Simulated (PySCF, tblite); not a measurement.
# CH₆SSi: metal-cation adducts, NMR shifts, part 2 of 4

tblite 0.8.0 and PySCF 2.14.0. Atoms count from 0.

### 10 Harmonic vibrations (CH6CuSSi+): PBE0-D3(BJ)/def2-SVP

Job settings and geometry (Å):

```
{"job": {"xc": "PBE0", "basis": "def2-SVP", "d3": "d3bj", "grid": 2, "kind": "hessian"}, "charge": 1, "multiplicity": 1}
C      1.586213    -0.348031    -0.025353
S      0.171450    -0.877022    -1.055536
Si    -1.539425     0.129817    -0.066807
H      2.499634    -0.716728    -0.509122
H      1.625095     0.742550     0.089273
H      1.480330    -0.833391     0.954510
H     -1.604375    -0.475373     1.286104
H     -2.678494    -0.216678    -0.951891
H     -1.243231     1.586227    -0.036093
Cu     0.351311     0.190514    -2.975307
```

What it wrote:

```text
coarse grid: 40184 points
cycle   1  E = -2368.3904655846  dE =  1.526e-01  |g| = 1.366e+00  |ddm| = 3.108e+00
cycle   2  E = -2368.0285392628  dE =  3.619e-01  |g| = 1.890e+00  |ddm| = 2.488e+00
cycle   3  E = -2368.6656443998  dE = -6.371e-01  |g| = 8.951e-02  |ddm| = 1.541e+00
cycle   4  E = -2368.6669118180  dE = -1.267e-03  |g| = 5.998e-02  |ddm| = 1.975e-01
cycle   5  E = -2368.6681139119  dE = -1.202e-03  |g| = 1.140e-02  |ddm| = 1.100e-01
cycle   6  E = -2368.6681549494  dE = -4.104e-05  |g| = 4.768e-03  |ddm| = 1.912e-02
cycle   7  E = -2368.6681609637  dE = -6.014e-06  |g| = 2.693e-03  |ddm| = 8.058e-03
final grid: 80152 points
cycle   8  E = -2368.6681079336  dE =  1.809e-06  |g| = 4.763e-03  |ddm| = 6.009e-03
cycle   9  E = -2368.6680982428  dE =  9.691e-06  |g| = 9.687e-03  |ddm| = 9.690e-03
cycle  10  E = -2368.6681114262  dE = -1.318e-05  |g| = 3.386e-04  |ddm| = 6.052e-03
cycle  11  E = -2368.6681114633  dE = -3.711e-08  |g| = 1.098e-04  |ddm| = 4.590e-04
cycle  12  E = -2368.6681114678  dE = -4.470e-09  |g| = 4.382e-05  |ddm| = 2.969e-04
cycle  13  E = -2368.6681114685  dE = -6.912e-10  |g| = 4.805e-06  |ddm| = 9.331e-05
cycle  14  E = -2368.6681114685  dE = -9.095e-13  |g| = 1.655e-06  |ddm| = 9.364e-06
converged SCF energy = -2368.6681114685

mode    cm-1
  1      83.4
  2     118.0
  3     145.9
  4     163.9
  5     170.0
  6     312.6
  7     452.1
  8     609.5
  9     613.8
 10     703.8
 11     881.6
 12     905.3
 13     926.6
 14     975.0
 15     986.8
 16    1337.9
 17    1442.5
 18    1445.2
 19    2266.0
 20    2295.8
 21    2308.6
 22    3082.9
 23    3208.9
 24    3218.1
ZPE 171.390  H(298)-E 193.629  G(298)-E 85.597 kJ/mol  S 362.34 J/(mol K)
```

Wall time 3.1 min (1 thread of Arm Neoverse V2, shared host); peak memory 1.6 GiB.

Zero-point energy 171.39 kJ/mol (xTB gave 164.57).

### 11 Single point (CH₆CuSSi+): wB97X-D3(BJ)/def2-TZVP

Geometry: PBE0-D3(BJ)/def2-SVP.

The job, as its differences from that of step 10:

```diff
@@ -1,2 +1,2 @@
-{"job": {"xc": "PBE0", "basis": "def2-SVP", "d3": "d3bj", "grid": 2, "kind": "hessian"}, "charge": 1, "multiplicity": 1}
+{"job": {"kind": "sp", "xc": "wB97X", "basis": "def2-TZVP", "d3": "d3bj", "grid": 2}, "charge": 1, "multiplicity": 1}
 C      1.586213    -0.348031    -0.025353
```

What it wrote:

```text
coarse grid: 40184 points
cycle   1  E = -2369.3487726950  dE =  2.953e-01  |g| = 2.266e+00  |ddm| = 2.356e+00
cycle   2  E = -2368.6199915069  dE =  7.288e-01  |g| = 4.009e+00  |ddm| = 1.674e+00
cycle   3  E = -2369.7749588422  dE = -1.155e+00  |g| = 2.916e-01  |ddm| = 9.389e-01
cycle   4  E = -2369.7838598462  dE = -8.901e-03  |g| = 3.052e-02  |ddm| = 1.385e-01
cycle   5  E = -2369.7841491685  dE = -2.893e-04  |g| = 1.121e-02  |ddm| = 3.519e-02
cycle   6  E = -2369.7842133846  dE = -6.422e-05  |g| = 5.114e-03  |ddm| = 1.603e-02
cycle   7  E = -2369.7842294063  dE = -1.602e-05  |g| = 2.861e-03  |ddm| = 8.659e-03
cycle   8  E = -2369.7842352648  dE = -5.859e-06  |g| = 1.070e-03  |ddm| = 6.303e-03
final grid: 80152 points
cycle   9  E = -2369.7842124599  dE = -1.016e-06  |g| = 1.201e-03  |ddm| = 2.513e-03
cycle  10  E = -2369.7842125619  dE = -1.020e-07  |g| = 2.554e-03  |ddm| = 1.777e-03
cycle  11  E = -2369.7842130635  dE = -5.016e-07  |g| = 3.321e-04  |ddm| = 6.142e-04
cycle  12  E = -2369.7842132702  dE = -2.068e-07  |g| = 2.066e-04  |ddm| = 1.442e-03
cycle  13  E = -2369.7842133214  dE = -5.122e-08  |g| = 2.261e-05  |ddm| = 1.013e-03
cycle  14  E = -2369.7842133218  dE = -3.206e-10  |g| = 8.297e-06  |ddm| = 4.900e-05
converged SCF energy = -2369.7842133218
```

Wall time 13 s (1 thread of Arm Neoverse V2, shared host); peak memory 0.81 GiB.

### 12 Relaxing the molecule with GFN2-xTB

This step treats CH6NaSSi+, `CS[SiH3].[Na+]`.

Job settings and geometry (Å):

```
{"job": {"kind": "relax", "xc": "GFN2-xTB", "basis": "xTB"}, "charge": 1, "multiplicity": 1}
C      1.550100    -0.146200     0.086900
S      0.259200    -0.311000    -1.231600
Si    -1.468900     0.116400    -0.069800
H      2.497900    -0.358900    -0.394400
H      1.565900     0.884400     0.490700
H      1.352300    -0.845800     0.910400
H     -1.642800    -0.814800     1.065400
H     -2.620200    -0.010700    -1.011300
H     -1.437700     1.508400     0.474600
Na     0.640100    -0.917500    -3.959900
```

What it wrote:

```text
step      E/eV     max force
  0    -273.31201    2.106
  1    -273.39047    1.218
  2    -273.44357    0.511
  3    -273.45730    0.514
  4    -273.48581    0.429
  5    -273.49650    0.283
  6    -273.50085    0.168
  7    -273.50319    0.165
  8    -273.50598    0.158
  9    -273.51040    0.210
 10    -273.51489    0.215
 11    -273.51837    0.151
 12    -273.52089    0.122
 13    -273.52294    0.130
 14    -273.52481    0.111
 15    -273.52604    0.114
 16    -273.52684    0.094
 17    -273.52767    0.087
 18    -273.52853    0.071
 19    -273.52916    0.053
 20    -273.52951    0.058
 21    -273.52970    0.051
 22    -273.52984    0.033
 23    -273.52994    0.029
 24    -273.53004    0.032
 25    -273.53019    0.048
 26    -273.53048    0.071
 27    -273.53096    0.082
 28    -273.53154    0.080
 29    -273.53202    0.068
 30    -273.53235    0.050
 31    -273.53262    0.073
 32    -273.53292    0.073
 33    -273.53321    0.046
 34    -273.53347    0.055
 35    -273.53377    0.060
 36    -273.53421    0.100
 37    -273.53488    0.129
 38    -273.53563    0.116
 39    -273.53618    0.056
 40    -273.53638    0.026
 41    -273.53643    0.019
 42    -273.53647    0.020
 43    -273.53654    0.027
 44    -273.53666    0.044
 45    -273.53682    0.049
 46    -273.53699    0.039
 47    -273.53711    0.034
 48    -273.53722    0.033
 49    -273.53741    0.065
 50    -273.53784    0.110
 51    -273.53873    0.161
 52    -273.53999    0.171
 53    -273.54149    0.119
 54    -273.54312    0.105
 55    -273.54412    0.106
 56    -273.54551    0.144
 57    -273.54674    0.124
 58    -273.54700    0.089
 59    -273.54763    0.052
 60    -273.54774    0.041
 61    -273.54800    0.031
 62    -273.54815    0.028
 63    -273.54831    0.037
 64    -273.54841    0.042
 65    -273.54856    0.044
 66    -273.54884    0.046
 67    -273.54933    0.060
 68    -273.54998    0.061
 69    -273.55050    0.039
 70    -273.55073    0.027
 71    -273.55081    0.026
 72    -273.55087    0.026
 73    -273.55096    0.027
 74    -273.55109    0.029
 75    -273.55129    0.032
 76    -273.55151    0.030
 77    -273.55167    0.024
 78    -273.55174    0.023
 79    -273.55178    0.020
 80    -273.55183    0.018
 81    -273.55192    0.025
 82    -273.55209    0.032
 83    -273.55228    0.026
 84    -273.55241    0.025
 85    -273.55248    0.021
 86    -273.55253    0.023
 87    -273.55261    0.035
 88    -273.55282    0.047
 89    -273.55319    0.054
 90    -273.55353    0.040
 91    -273.55366    0.017
 92    -273.55372    0.022
 93    -273.55374    0.006
```

Along the way: (not every step is listed)

```
step  energy from step 0 (eV)  largest force (eV/Å)
   0                   0.0000                2.1058
   1                  -0.0785                1.2183
   2                  -0.1316                0.5114
   3                  -0.1453                0.5143
   4                  -0.1738                0.4287
   5                  -0.1845                0.2826
   6                  -0.1888                0.1675
   7                  -0.1912                0.1646
   8                  -0.1940                0.1583
  16                  -0.2148                0.0942
  24                  -0.2180                0.0317
  32                  -0.2209                0.0728
  40                  -0.2244                0.0257
  48                  -0.2252                0.0328
  56                  -0.2335                0.1440
  64                  -0.2364                0.0416
  72                  -0.2389                0.0264
  80                  -0.2398                0.0180
  88                  -0.2408                0.0473
  89                  -0.2412                0.0540
  90                  -0.2415                0.0404
  91                  -0.2416                0.0173
  92                  -0.2417                0.0222
  93                  -0.2417                0.0064
```

Distances of close pairs at the start and the end, largest changes first:

| bond | before (Å) | after (Å) | change (Å) |
| --- | --- | --- | --- |
| S1–Na9 | 2.821 | 2.711 | -0.110 |
| S1–Si2 | 2.126 | 2.196 | +0.070 |
| Si2–H7 | 1.493 | 1.456 | -0.037 |
| Si2–H8 | 1.495 | 1.459 | -0.036 |
| C0–S1 | 1.853 | 1.822 | -0.031 |
| Si2–H6 | 1.479 | 1.456 | -0.023 |
| C0–H4 | 1.107 | 1.086 | -0.021 |
| C0–H5 | 1.099 | 1.086 | -0.012 |

The next job starts from the end point, and lists it.

### 13 Vibrational analysis with GFN2-xTB

Job settings and geometry (Å):

```
{"job": {"kind": "ir", "xc": "GFN2-xTB", "basis": "xTB"}, "charge": 1, "multiplicity": 1}
C      1.492984    -0.210323     0.026886
S      0.150386    -0.629732    -1.130879
Si    -1.579622     0.105741     0.004167
H      2.413142    -0.640717    -0.353396
H      1.579963     0.868526     0.112037
H      1.252602    -0.651607     0.990098
H     -1.543281    -0.712663     1.207600
H     -2.620156    -0.184076    -0.971505
H     -1.271883     1.515691     0.219361
Na     0.821679    -0.356559    -3.743333
```

What it wrote:

```text
mode    cm-1     km/mol
  1      55.4     13.71
  2      70.4     15.30
  3     110.5      1.14
  4     124.0     14.46
  5     129.0      0.54
  6     191.6      1.44
  7     448.0     96.43
  8     525.2     32.20
  9     553.3     44.04
 10     696.2    154.85
 11     715.9     24.62
 12     739.5    116.50
 13     760.1    405.84
 14     945.8      1.91
 15     954.9      3.23
 16    1318.2      0.14
 17    1429.9      8.39
 18    1435.6     14.48
 19    2304.7    144.85
 20    2331.1     99.05
 21    2342.4    194.77
 22    3024.1      1.11
 23    3033.3      0.52
 24    3048.5      0.77
ZPE 163.217  H(298)-E 187.459  G(298)-E 76.812 kJ/mol  S 371.11 J/(mol K)
```

The strongest bands and the atoms that carry them (share of the mass-weighted mode):

```csv
cm⁻¹,km/mol,atoms
448,96.4,"S1 48 %, Si2 46 %"
553,44.0,"H7 54 %, H8 19 %, H6 14 %"
696,154.8,"H7 61 %, H6 18 %, H8 16 %"
740,116.5,"H8 39 %, H6 37 %, C0 10 %"
760,405.8,"H7 31 %, H8 30 %, H6 30 %"
2305,144.8,H8 96 %
2331,99.0,"H7 63 %, H6 34 %"
2342,194.8,"H6 62 %, H7 33 %"
```

### 14 Relaxing the molecule at PBE0-D3(BJ)/def2-SVP

This step treats CH6NaSSi+, `CS[SiH3].[Na+]`.

The job, as its differences from that of step 13:

```diff
@@ -1,2 +1,2 @@
-{"job": {"kind": "ir", "xc": "GFN2-xTB", "basis": "xTB"}, "charge": 1, "multiplicity": 1}
+{"job": {"xc": "PBE0", "basis": "def2-SVP", "d3": "d3bj", "grid": 1, "kind": "geom"}, "charge": 1, "multiplicity": 1}
 C      1.492984    -0.210323     0.026886
```

What it wrote:

```text
step   0  E = -890.81293551  max force = 0.017647
step   1  E = -890.81724609  max force = 0.001904
step   2  E = -890.81747757  max force = 0.001933
step   3  E = -890.81753025  max force = 0.001892
step   4  E = -890.81757605  max force = 0.000655
step   5  E = -890.81760871  max force = 0.000737
step   6  E = -890.81760582  max force = 0.000488
step   7  E = -890.81760653  max force = 0.000115
step   8  E = -890.81760150  max force = 0.000102
step   9  E = -890.81760292  max force = 0.000129
optimisation converged
```

It took 29 s on 1 thread of Arm Neoverse V2, shared host.

Step by step:

| step | energy from step 0 (eV) | largest force component (eV/Å) |
| --- | --- | --- |
| 0 | 0.0000 | 0.9074 |
| 1 | -0.1173 | 0.0979 |
| 2 | -0.1236 | 0.0994 |
| 3 | -0.1250 | 0.0973 |
| 4 | -0.1263 | 0.0337 |
| 5 | -0.1272 | 0.0379 |
| 6 | -0.1271 | 0.0251 |
| 7 | -0.1271 | 0.0059 |
| 8 | -0.1270 | 0.0052 |
| 9 | -0.1270 | 0.0066 |

Close pairs (by a distance rule), those that changed most:

```csv
bond,before (Å),after (Å),change (Å)
Si2–H7,1.456,1.488,+0.032
Si2–H8,1.459,1.489,+0.030
Si2–H6,1.456,1.485,+0.029
S1–Na9,2.711,2.692,-0.019
C0–H3,1.085,1.098,+0.013
C0–H4,1.086,1.098,+0.012
S1–Si2,2.196,2.184,-0.012
C0–H5,1.086,1.098,+0.012
```

The next job starts from the end point, and lists it.

| at the end point | value |
| --- | --- |
| point group (found at 0.08 Å tolerance) | C1 |
| rotational constants (GHz, main isotopes) | 4.219, 2.085, 1.523 |

### 15 Harmonic vibrations (CH₆NaSSi+): PBE0-D3(BJ)/def2-SVP

Job settings and geometry (Å):

```
{"job": {"xc": "PBE0", "basis": "def2-SVP", "d3": "d3bj", "grid": 2, "kind": "hessian"}, "charge": 1, "multiplicity": 1}
C      1.570620    -0.222212     0.095682
S      0.262246    -0.809393    -1.033643
Si    -1.545295     0.021580    -0.132705
H      2.529791    -0.586549    -0.294540
H      1.585144     0.873623     0.161851
H      1.408209    -0.660744     1.089155
H     -1.734700    -0.623641     1.191146
H     -2.607117    -0.333808    -1.111952
H     -1.374678     1.496097    -0.010080
Na     0.603857    -0.048804    -3.593696
```

What it wrote:

```text
coarse grid: 9680 points
cycle   1  E = -890.7201647360  dE =  1.107e-01  |g| = 1.808e-01  |ddm| = 2.770e+00
cycle   2  E = -890.7243422664  dE = -4.178e-03  |g| = 1.447e-01  |ddm| = 4.746e-01
cycle   3  E = -890.7306863131  dE = -6.344e-03  |g| = 3.044e-02  |ddm| = 2.175e-01
cycle   4  E = -890.7309581033  dE = -2.718e-04  |g| = 7.987e-03  |ddm| = 3.973e-02
cycle   5  E = -890.7309748104  dE = -1.671e-05  |g| = 2.746e-03  |ddm| = 1.057e-02
cycle   6  E = -890.7309770435  dE = -2.233e-06  |g| = 3.781e-04  |ddm| = 3.366e-03
final grid: 78432 points
cycle   7  E = -890.8176226957  dE = -8.300e-06  |g| = 5.235e-03  |ddm| = 1.852e-02
cycle   8  E = -890.8176188102  dE =  3.886e-06  |g| = 6.425e-03  |ddm| = 1.121e-02
cycle   9  E = -890.8176299756  dE = -1.117e-05  |g| = 3.583e-04  |ddm| = 6.336e-03
cycle  10  E = -890.8176300179  dE = -4.230e-08  |g| = 6.683e-05  |ddm| = 5.148e-04
cycle  11  E = -890.8176300192  dE = -1.290e-09  |g| = 2.364e-05  |ddm| = 1.170e-04
cycle  12  E = -890.8176300194  dE = -1.939e-10  |g| = 3.204e-06  |ddm| = 3.777e-05
cycle  13  E = -890.8176300194  dE =  4.547e-13  |g| = 3.792e-07  |ddm| = 4.995e-06
converged SCF energy = -890.8176300194

mode    cm-1
  1      61.4
  2      74.4
  3     120.0
  4     133.3
  5     162.8
  6     224.4
  7     477.9
  8     614.4
  9     624.3
 10     719.2
 11     894.8
 12     911.1
 13     936.2
 14     971.0
 15     986.0
 16    1339.5
 17    1443.8
 18    1452.7
 19    2253.1
 20    2276.0
 21    2292.7
 22    3080.0
 23    3204.7
 24    3206.1
ZPE 170.226  H(298)-E 193.303  G(298)-E 84.925 kJ/mol  S 363.50 J/(mol K)
```

Run time: 1.8 min. Hardware: 1 thread of Arm Neoverse V2, shared host; peak memory 1.5 GiB.

Zero-point energy 170.23 kJ/mol (xTB gave 163.22).

### 16 Single point (CH₆NaSSi+): wB97X-D3(BJ)/def2-TZVP

Geometry: PBE0-D3(BJ)/def2-SVP.

The job, as its differences from that of step 15:

```diff
@@ -1,2 +1,2 @@
-{"job": {"xc": "PBE0", "basis": "def2-SVP", "d3": "d3bj", "grid": 2, "kind": "hessian"}, "charge": 1, "multiplicity": 1}
+{"job": {"kind": "sp", "xc": "wB97X", "basis": "def2-TZVP", "d3": "d3bj", "grid": 2}, "charge": 1, "multiplicity": 1}
 C      1.570620    -0.222212     0.095682
```

What it wrote:

```text
coarse grid: 9680 points
cycle   1  E = -891.6250339996  dE =  1.134e-01  |g| = 2.773e-01  |ddm| = 2.175e+00
cycle   2  E = -891.6463807036  dE = -2.135e-02  |g| = 1.549e-01  |ddm| = 3.590e-01
cycle   3  E = -891.6515197309  dE = -5.139e-03  |g| = 3.084e-02  |ddm| = 1.197e-01
cycle   4  E = -891.6518553799  dE = -3.356e-04  |g| = 1.160e-02  |ddm| = 3.728e-02
cycle   5  E = -891.6518947496  dE = -3.937e-05  |g| = 2.899e-03  |ddm| = 1.139e-02
cycle   6  E = -891.6518982966  dE = -3.547e-06  |g| = 7.372e-04  |ddm| = 3.430e-03
final grid: 78432 points
cycle   7  E = -891.6570969850  dE = -1.827e-05  |g| = 2.969e-03  |ddm| = 1.403e-02
cycle   8  E = -891.6570979049  dE = -9.200e-07  |g| = 2.114e-03  |ddm| = 2.851e-03
cycle   9  E = -891.6570987845  dE = -8.795e-07  |g| = 2.110e-04  |ddm| = 1.260e-03
cycle  10  E = -891.6570988019  dE = -1.747e-08  |g| = 9.940e-05  |ddm| = 2.714e-04
cycle  11  E = -891.6570988056  dE = -3.630e-09  |g| = 1.829e-05  |ddm| = 1.231e-04
converged SCF energy = -891.6570988056
```

Wall time 6.5 s (1 thread of Arm Neoverse V2, shared host); peak memory 0.74 GiB.

[end of part 2 of 4]
